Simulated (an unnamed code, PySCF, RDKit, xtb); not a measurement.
# Ge2ClF3: from the formula to a structure, part 2 of 2

Given the formula Ge2ClF3 and nothing else, which arrangement of the atoms is the most stable in the gas at 298.15 K, and what are its properties?

xtb, the unnamed code and PySCF; isolated molecules. The steps go on from the part before.

**13. Putting it together**

Energies in kcal/mol from c894a; G adds the thermal terms to the CCSD(T)/def2-SVP + MP2/def2-TZVPP - MP2/def2-SVP energy.

```tsv
label	SMILES	spin	PBE-D3(BJ)/def2-SVP	HF/def2-SVP	MP2/def2-SVP	CCSD(T)/def2-SVP + MP2/def2-TZVPP - MP2/def2-SVP	G	share at equilibrium	T1
c894a	[F][Ge]1[F][Ge]([Cl])[F]1 ‡	singlet	0.0	0.0	0.0	0.0	0.0	96.5 %	0.013
c851a	[F][Ge]1[F][Ge]([Cl])[F]1 ‡	singlet	1.2	2.0	1.2	1.6	2.2	2.5 %	0.014
c493	[F][Ge]1[F][Ge]([F])[Cl]1 ‡	singlet	2.6	5.9	4.9	3.2	2.8	0.9 %	0.014
c910	[F][Ge]1[F][Ge]([F])[Cl]1 ‡	singlet	3.4	6.7	5.5	4.1	4.2	0.1 %	0.014
```

‡ marks the bonded skeleton alone, with all bonds drawn single: no Lewis structure was assigned that passes a check against the bond lengths.

Lowest found: c894a, `[F][Ge]1[F][Ge]([Cl])[F]1` ‡, a singlet of point group Cs. Bond lengths: F2–Ge5 1.769 Å, F3–Ge5 2.013 Å, F4–Ge5 2.013 Å, Cl1–Ge6 2.222 Å, F3–Ge6 2.007 Å, F4–Ge6 2.006 Å. Angles: F2–Ge5–F3 92.1°, F2–Ge5–F4 92.1°, F3–Ge5–F4 76.2°, Ge5–F3–Ge6 103.5°, Ge5–F4–Ge6 103.5°, Cl1–Ge6–F3 93.8°, Cl1–Ge6–F4 93.8°, F3–Ge6–F4 76.5°.

```xyz
6

Cl    2.6153    1.8304   -2.2109
F     3.9465   -3.2394   -2.2593
F     3.1717   -0.9545   -0.9871
F     3.0707   -0.9572   -3.4697
Ge    4.5733   -1.5854   -2.2867
Ge    1.7347   -0.2096   -2.1729
```

‡ marks the bonded skeleton alone, with all bonds drawn single: no Lewis structure was assigned that passes a check against the bond lengths.

**14. Density, orbitals and dipole (PBE0/def2-SVPD)**

File input.yaml:

```yaml
crystal:
  periodic: [false, false, false]
  atoms:
    - {symbol: Cl, position_ang: [2.615302, 1.830428, -2.210911]}
    - {symbol: F, position_ang: [3.946490, -3.239396, -2.259348]}
    - {symbol: F, position_ang: [3.171666, -0.954528, -0.987063]}
    - {symbol: F, position_ang: [3.070728, -0.957175, -3.469723]}
    - {symbol: Ge, position_ang: [4.573316, -1.585391, -2.286684]}
    - {symbol: Ge, position_ang: [1.734673, -0.209592, -2.172909]}
basis:
  gaussian:
    orbitals: def2-SVPD
total_charge: 0
hamiltonian:
  xc: pbe0
output: {forces: true, orbitals: {seedname: orbitals}}
```

On the command line:

```console
$ dft run input.yaml --threads 2 --pin off --max-ram 4350MiB --events-out events.jsonl --progress --plain --runs-dir runs
```

Log, cut to the lines that bear on the results:

```text
Warning: RAYON_NUM_THREADS=2 ignored (pool sized by the plan → 2); use --threads N
Functional definition: PBE0
  name "PBE0"
[...]
1640 factors; integrals over basis functions are off by at most 2.7e-4 eV
[...]
mean field -133665.10741237 eV, -4912.1020959407 hartree, gradient 4.4e-5 eV, S^2 0.000000; 0 other end points of the search recorded, 0 dependent functions left out
[...]
Atom 1 at     3.946490    -3.239396    -2.259348 Å, force    -0.016041     0.102535     0.000444 eV/Å
Atom 2 at     3.171666    -0.954528    -0.987063 Å, force     0.002004     0.013279    -0.297881 eV/Å
Atom 3 at     3.070728    -0.957175    -3.469723 Å, force     0.026464     0.013584     0.296537 eV/Å
Atom 4 at     4.573316    -1.585391    -2.286684 Å, force    -0.128425     0.001405     0.005233 eV/Å
Atom 5 at     1.734673    -0.209592    -2.172909 Å, force     0.115900    -0.058362    -0.004424 eV/Å
Dipole moment:     0.018043     0.001832    -0.000766 e Å
```

Run time: 4.5 s. Hardware: 2 threads of Intel Xeon 6975P-C (Granite Rapids), shared host; peak memory 0.64 GiB.

**15. Frequencies after a tight-binding relaxation (GFN2-xTB)**

File start.xyz:

```xyz
6
c894a
Cl     2.615302     1.830428    -2.210911
F      3.946490    -3.239396    -2.259348
F      3.171666    -0.954528    -0.987063
F      3.070728    -0.957175    -3.469723
Ge     4.573316    -1.585391    -2.286684
Ge     1.734673    -0.209592    -2.172909
```

On the command line:

```console
$ xtb start.xyz --gfn 2 --ohess tight
```

Log, cut to the lines that bear on the results:

```text
[...]
         ::                     SUMMARY                     ::
         :::::::::::::::::::::::::::::::::::::::::::::::::::::
         :: total energy             -22.926016660701 Eh    ::
         :: gradient norm              0.000148761258 Eh/a0 ::
         :: HOMO-LUMO gap              4.818029938929 eV    ::
         ::.................................................::
         :: SCC energy               -22.930782706454 Eh    ::
         :: -> isotropic ES           -0.010593864248 Eh    ::
         :: -> anisotropic ES         -0.002270907776 Eh    ::
         :: -> anisotropic XC         -0.002006334549 Eh    ::
         :: -> dispersion             -0.005449110926 Eh    ::
         :: repulsion energy           0.004766045754 Eh    ::
         :: add. restraining           0.000000000000 Eh    ::
         :: total charge              -0.000000000000 e     ::
         :::::::::::::::::::::::::::::::::::::::::::::::::::::
[...]
          | TOTAL ENERGY              -22.926016660706 Eh   |
          | TOTAL ENTHALPY            -22.909752026674 Eh   |
          | TOTAL FREE ENERGY         -22.958875620618 Eh   |
          | GRADIENT NORM               0.000148616501 Eh/α |
[...]
```

**16. Electronic excitations (TD-PBE0/def2-SVPD)**

An in-house driver calls PySCF's response routines at TD-PBE0/def2-SVPD; it has no typed input.

Log:

```text
coarse grid: 37048 points
cycle   1  E = -4911.9166110501  dE = -1.103e+00  |g| = 1.018e+00  |ddm| = 3.097e+00
cycle   2  E = -4911.5278868094  dE =  3.887e-01  |g| = 1.840e+00  |ddm| = 2.751e+00
cycle   3  E = -4912.0973018776  dE = -5.694e-01  |g| = 1.687e-01  |ddm| = 1.492e+00
cycle   4  E = -4912.1015721740  dE = -4.270e-03  |g| = 5.737e-02  |ddm| = 2.092e-01
cycle   5  E = -4912.1020829852  dE = -5.108e-04  |g| = 2.326e-02  |ddm| = 5.826e-02
cycle   6  E = -4912.1021670741  dE = -8.409e-05  |g| = 3.674e-03  |ddm| = 2.200e-02
cycle   7  E = -4912.1021696071  dE = -2.533e-06  |g| = 1.271e-03  |ddm| = 5.268e-03
final grid: 72640 points
cycle   8  E = -4912.1020101528  dE =  1.800e-07  |g| = 1.704e-03  |ddm| = 4.413e-03
cycle   9  E = -4912.1020094333  dE =  7.195e-07  |g| = 2.424e-03  |ddm| = 5.390e-03
cycle  10  E = -4912.1020109020  dE = -1.469e-06  |g| = 2.161e-04  |ddm| = 3.064e-03
cycle  11  E = -4912.1020109102  dE = -8.193e-09  |g| = 2.178e-05  |ddm| = 1.727e-04
cycle  12  E = -4912.1020109102  dE = -7.185e-11  |g| = 6.958e-06  |ddm| = 2.292e-05
converged SCF energy = -4912.1020109102

Static polarisability (au): isotropic 75.166, principal 60.652 75.273 89.574

Singlet excitations
state   eV       nm        f      main configurations
  1   5.0175    247.1   0.00317   H->L 0.99
  2   5.9145    209.6   0.00049   H-3->L 0.89
  3   6.0682    204.3   0.00331   H-2->L 0.89
  4   6.1054    203.1   0.05522   H-1->L 0.90
  5   6.4158    193.2   0.07169   H->L+1 0.94
  6   6.6164    187.4   0.28605   H->L+2 0.84
  7   6.7858    182.7   0.00926   H->L+3 0.93
  8   7.1602    173.2   0.15694   H->L+4 0.75

Triplet excitations (Tamm-Dancoff, eV): 4.0080 4.5827 5.2357
```

The roots found:

```tsv
excited state	energy (eV)	strength
1	5.018	0.0032
2	5.915	0.0005
3	6.068	0.0033
4	6.105	0.0552
5	6.416	0.0717
6	6.616	0.2861
7	6.786	0.0093
8	7.160	0.1569
```

**17. NMR shieldings (GIAO PBE0/pcSseg-1)**

An in-house driver calls PySCF's response routines at GIAO PBE0/pcSseg-1; it has no typed input.

Log:

```text
coarse grid: 37048 points
cycle   1  E = -4912.2331151316  dE = -1.181e+00  |g| = 1.530e+00  |ddm| = 2.316e+00
cycle   2  E = -4911.7351987483  dE =  4.979e-01  |g| = 2.311e+00  |ddm| = 2.245e+00
cycle   3  E = -4912.4735248368  dE = -7.383e-01  |g| = 3.429e-01  |ddm| = 1.383e+00
cycle   4  E = -4912.4891242911  dE = -1.560e-02  |g| = 1.096e-01  |ddm| = 2.198e-01
cycle   5  E = -4912.4905076514  dE = -1.383e-03  |g| = 3.321e-02  |ddm| = 8.404e-02
cycle   6  E = -4912.4906774834  dE = -1.698e-04  |g| = 7.500e-03  |ddm| = 2.212e-02
cycle   7  E = -4912.4906839340  dE = -6.451e-06  |g| = 2.911e-03  |ddm| = 6.426e-03
final grid: 72640 points
cycle   8  E = -4912.4905842061  dE =  1.572e-06  |g| = 4.251e-03  |ddm| = 6.508e-03
cycle   9  E = -4912.4905796666  dE =  4.540e-06  |g| = 6.535e-03  |ddm| = 9.079e-03
cycle  10  E = -4912.4905879002  dE = -8.234e-06  |g| = 5.548e-04  |ddm| = 5.170e-03
cycle  11  E = -4912.4905879556  dE = -5.539e-08  |g| = 5.792e-05  |ddm| = 4.093e-04
cycle  12  E = -4912.4905879559  dE = -3.165e-10  |g| = 1.124e-05  |ddm| = 3.343e-05
converged SCF energy = -4912.4905879559

GIAO shielding tensors (ppm)
atom      isotropic    diamagn.    paramagn.     s11        s22        s33       span
  0 Cl     574.362    1148.350    -573.988    231.698    527.559    963.831    732.133
  1 F      148.136     478.446    -330.309    -47.371    138.212    353.568    400.939
  2 F      198.401     474.467    -276.067     81.914    209.192    304.096    222.182
  3 F      198.404     481.884    -283.480     81.913    209.199    304.102    222.189
  4 Ge    1515.380    2749.324   -1233.944   1209.713   1355.398   1981.030    771.317
  5 Ge    1293.894    2754.481   -1460.587    846.002   1151.815   1883.866   1037.864
```

Isotropic shieldings (absolute, not shifts):

```tsv
atoms	shielding (ppm)
Cl1	574.4
F2	148.1
F3	198.4
F4	198.4
Ge5	1515.4
Ge6	1293.9
```

**18. The cation at the same geometry (PBE0/def2-SVPD)**

input.yaml, as its differences from that of step 14:

```diff
@@ -1 +1,3 @@
+basis:
+  gaussian: {orbitals: def2-SVPD}
 crystal:
@@ -9,8 +11,4 @@
     - {symbol: Ge, position_ang: [1.734673, -0.209592, -2.172909]}
-basis:
-  gaussian:
-    orbitals: def2-SVPD
-total_charge: 0
-hamiltonian:
-  xc: pbe0
-output: {forces: true, orbitals: {seedname: orbitals}}
+total_charge: 1
+hamiltonian: {xc: {name: PBE0}}
+magnetization: {spin_polarized: true, initial_magnetization: 1}
```

On the command line:

```console
$ dft run input.yaml --threads 2 --pin off --max-ram 4350MiB --events-out events.jsonl --progress --plain --runs-dir runs
```

Log, cut to the lines that bear on the results:

```text
Warning: RAYON_NUM_THREADS=2 ignored (pool sized by the plan → 2); use --threads N
Functional definition: PBE0
  name "PBE0"
[...]
1640 factors; integrals over basis functions are off by at most 2.7e-4 eV
[...]
mean field -133654.78737955 eV, -4911.7228417297 hartree, gradient 2.2e-5 eV, S^2 0.757530; 2 other end points of the search recorded, 0 dependent functions left out
reference -133654.78741878 eV, -4911.7228431714 hartree; 54, 53 occupied and 118, 119 virtual orbitals, 1640 factors
Total energy: -133654.78741878 eV, -4911.7228431714 hartree
```

Wall time 8.7 s (2 threads of Intel Xeon 6975P-C (Granite Rapids), shared host); peak memory 0.95 GiB.

Difference from the parent: 10.32 eV.

**19. The anion at the same geometry (PBE0/def2-SVPD)**

File input.yaml:

```yaml
crystal:
  periodic: [false, false, false]
  atoms:
    - symbol: Cl
      position_ang: [2.615302, 1.830428, -2.210911]
    - symbol: F
      position_ang: [3.946490, -3.239396, -2.259348]
    - symbol: F
      position_ang: [3.171666, -0.954528, -0.987063]
    - symbol: F
      position_ang: [3.070728, -0.957175, -3.469723]
    - symbol: Ge
      position_ang: [4.573316, -1.585391, -2.286684]
    - symbol: Ge
      position_ang: [1.734673, -0.209592, -2.172909]
basis:
  gaussian:
    orbitals: def2-SVPD
total_charge: -1
magnetization:
  spin_polarized: true
  initial_magnetization: 1
hamiltonian:
  xc: pbe0
scf:
  lower_state_search: off
```

On the command line:

```console
$ dft run input.yaml --threads 2 --pin off --max-ram 4350MiB --events-out events.jsonl --progress --plain --runs-dir runs
```

Log, cut to the lines that bear on the results:

```text
Warning: RAYON_NUM_THREADS=2 ignored (pool sized by the plan → 2); use --threads N
Functional definition: PBE0
  name "PBE0"
[...]
1640 factors; integrals over basis functions are off by at most 2.7e-4 eV
[...]
mean field -133665.75209952 eV, -4912.1257877565 hartree, gradient 3.4e-6 eV, S^2 0.754406; 0 other end points of the search recorded, 0 dependent functions left out
reference -133665.75213082 eV, -4912.1257889068 hartree; 55, 54 occupied and 117, 118 virtual orbitals, 1640 factors
Total energy: -133665.75213082 eV, -4912.1257889068 hartree
Checks for a lower state left out: stability, starts, cluster_reference, orbital_swaps, neighbouring_geometries, increment
```

Run time: 4.5 s. Hardware: 2 threads of Intel Xeon 6975P-C (Granite Rapids), shared host; peak memory 0.72 GiB.

Parent less the species with the added electron: 0.64 eV.

**20. The triplet at the same geometry (PBE0/def2-SVPD)**

File input.yaml:

```yaml
crystal:
  periodic: [false, false, false]
  atoms:
    - {symbol: Cl, position_ang: [2.615302, 1.830428, -2.210911]}
    - {symbol: F, position_ang: [3.946490, -3.239396, -2.259348]}
    - {symbol: F, position_ang: [3.171666, -0.954528, -0.987063]}
    - {symbol: F, position_ang: [3.070728, -0.957175, -3.469723]}
    - {symbol: Ge, position_ang: [4.573316, -1.585391, -2.286684]}
    - {symbol: Ge, position_ang: [1.734673, -0.209592, -2.172909]}
basis:
  gaussian:
    orbitals: def2-SVPD
magnetization:
  spin_polarized: true
  initial_magnetization: 2
hamiltonian:
  xc: {name: PBE0}
```

On the command line:

```console
$ dft run input.yaml --threads 2 --pin off --max-ram 4350MiB --events-out events.jsonl --progress --plain --runs-dir runs
```

Log, cut to the lines that bear on the results:

```text
Warning: RAYON_NUM_THREADS=2 ignored (pool sized by the plan → 2); use --threads N
Functional definition: PBE0
  name "PBE0"
[...]
1640 factors; integrals over basis functions are off by at most 2.7e-4 eV
[...]
mean field -133661.03277820 eV, -4911.9523558970 hartree, gradient 6.6e-5 eV, S^2 2.004267; 0 other end points of the search recorded, 0 dependent functions left out
reference -133661.03281425 eV, -4911.9523572217 hartree; 55, 53 occupied and 117, 119 virtual orbitals, 1640 factors
Total energy: -133661.03281425 eV, -4911.9523572217 hartree
```

It took 7.5 s on 2 threads of Intel Xeon 6975P-C (Granite Rapids), shared host; peak memory 0.96 GiB.

It lies 4.07 eV above the singlet.

**21. Summary of results**

This closing draws on all 2 parts.

```
                                                      quantity                                                                                value
                                        lowest structure found                                             [F][Ge]1[F][Ge]([Cl])[F]1 ‡, singlet, Cs
                                                 next finalist                       [F][Ge]1[F][Ge]([Cl])[F]1 ‡, singlet, 2.2 kcal/mol higher in G
                     share at equilibrium, among the finalists                                                                               96.5 %
                                                        funnel  14 starts, 11 minima at GFN2-xTB, 10 screening runs, 1 rescued, 6 relaxed, 4 ranked
harmonic wavenumbers, lowest and highest (PBE-D3(BJ)/def2-SVP)                                                                      20 and 669 cm⁻¹
                           rotational constants, same geometry                                                       0.08661, 0.02538, 0.02273 cm⁻¹
                                dipole moment (PBE0/def2-SVPD)                                                                               0.09 D
                                  HOMO energy (PBE0/def2-SVPD)                                                                             -8.38 eV
                                  LUMO energy (PBE0/def2-SVPD)                                                                             -2.27 eV
                                HOMO–LUMO gap (PBE0/def2-SVPD)                                                                              6.11 eV
                         lowest excitation (TD-PBE0/def2-SVPD)                                                                  5.02 eV (f = 0.003)
                  strongest of the states computed, same level                                                                  6.62 eV (f = 0.286)
           lowest triplet excitation, same level, Tamm-Dancoff                                                                              4.01 eV
                                    vertical ionisation energy                                                                             10.32 eV
                                    vertical electron affinity                                                                              0.64 eV
                                 vertical triplet less singlet                                                                             +4.07 eV
```

**Reading.** The search ends on `[F][Ge]1[F][Ge]([Cl])[F]1` ‡. The next finalist is drawn with the same bonds. PBE-D3(BJ)/def2-SVP, HF/def2-SVP and MP2/def2-SVP already put its bonding pattern lowest among the structures in one piece. The search is not exhaustive (a finite list of starts, one conformer a finalist), so a lower isomer can't be ruled out. Patterns outside the rules of the enumeration were met only by chance. The lowest isomer need not be the one that is made and kept in a bottle, which depends on barriers.

‡ marks the bonded skeleton alone, with all bonds drawn single: no Lewis structure was assigned that passes a check against the bond lengths.
